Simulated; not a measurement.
# Nb3Sb: the cost of one run

Computed with an electronic-structure code (DFT PBE, scalar-relativistic, plane waves, PAW, unless a step's input says otherwise).

## Step 1: The system as given

The structure is cubic, space group Pm-3n (No. 223). Conventional cell: a = 5.264 Å, b = 5.264 Å, c = 5.264 Å, α = 90.00°, β = 90.00°, γ = 90.00°. Nb (site symmetry -4m2) is surrounded by 2 Nb at 2.63 Å and 4 Sb at 2.94 Å. Around Sb (site symmetry m-3) lie 12 Nb at 2.94 Å.

As a file:

```
Nb Sb
1.0
     5.26430    0.00000    0.00000
     0.00000    5.26430    0.00000
     0.00000    0.00000    5.26430
Nb Sb
6 2
Direct
  0.25000 0.00000 0.50000
  0.50000 0.75000 0.00000
  0.75000 0.00000 0.50000
  0.50000 0.25000 0.00000
  0.00000 0.50000 0.75000
  0.00000 0.50000 0.25000
  0.00000 0.00000 0.00000
  0.50000 0.50000 0.50000
```

Source of the structure: the Crystallography Open Database.

(A quick probe on a coarse mesh, which set the mesh and smearing, is not shown.)

## Step 3: Full relaxation

The input, input.yaml:

```yaml
crystal:
  lattice:
    - [5.2643, 0.0, 0.0]
    - [0.0, 5.2643, 0.0]
    - [0.0, 0.0, 5.2643]
  atoms:
    - { symbol: Nb, position: [0.25, 0.0, 0.5] }
    - { symbol: Nb, position: [0.5, 0.75, 0.0] }
    - { symbol: Nb, position: [0.75, 0.0, 0.5] }
    - { symbol: Nb, position: [0.5, 0.25, 0.0] }
    - { symbol: Nb, position: [0.0, 0.5, 0.75] }
    - { symbol: Nb, position: [0.0, 0.5, 0.25] }
    - { symbol: Sb, position: [0.0, 0.0, 0.0] }
    - { symbol: Sb, position: [0.5, 0.5, 0.5] }
basis:
  ecutwfc: 420
kpoints:
  mp_grid: { grid: [8, 8, 8] }
hamiltonian:
  xc: pbe
scf:
  occupations: { method: gaussian, width: 0.1 }
output:
  forces: true
  stress: true
  eigenvalues: true
relax:
  adjacent_minimum: "off"
  f_tol: 0.005
  max_steps: 80
  cell: { stress_tol: 0.05 }
```

Command:

```sh
> dft run input.yaml --threads 4 --pin off --max-ram 10240MiB --backend cpu --events-out ev --progress --plain --runs-dir out
```

What time and memory should one allow on 4 threads of an x86-64 CPU, shared host?

About 13 s, with a peak of 0.78 GiB.
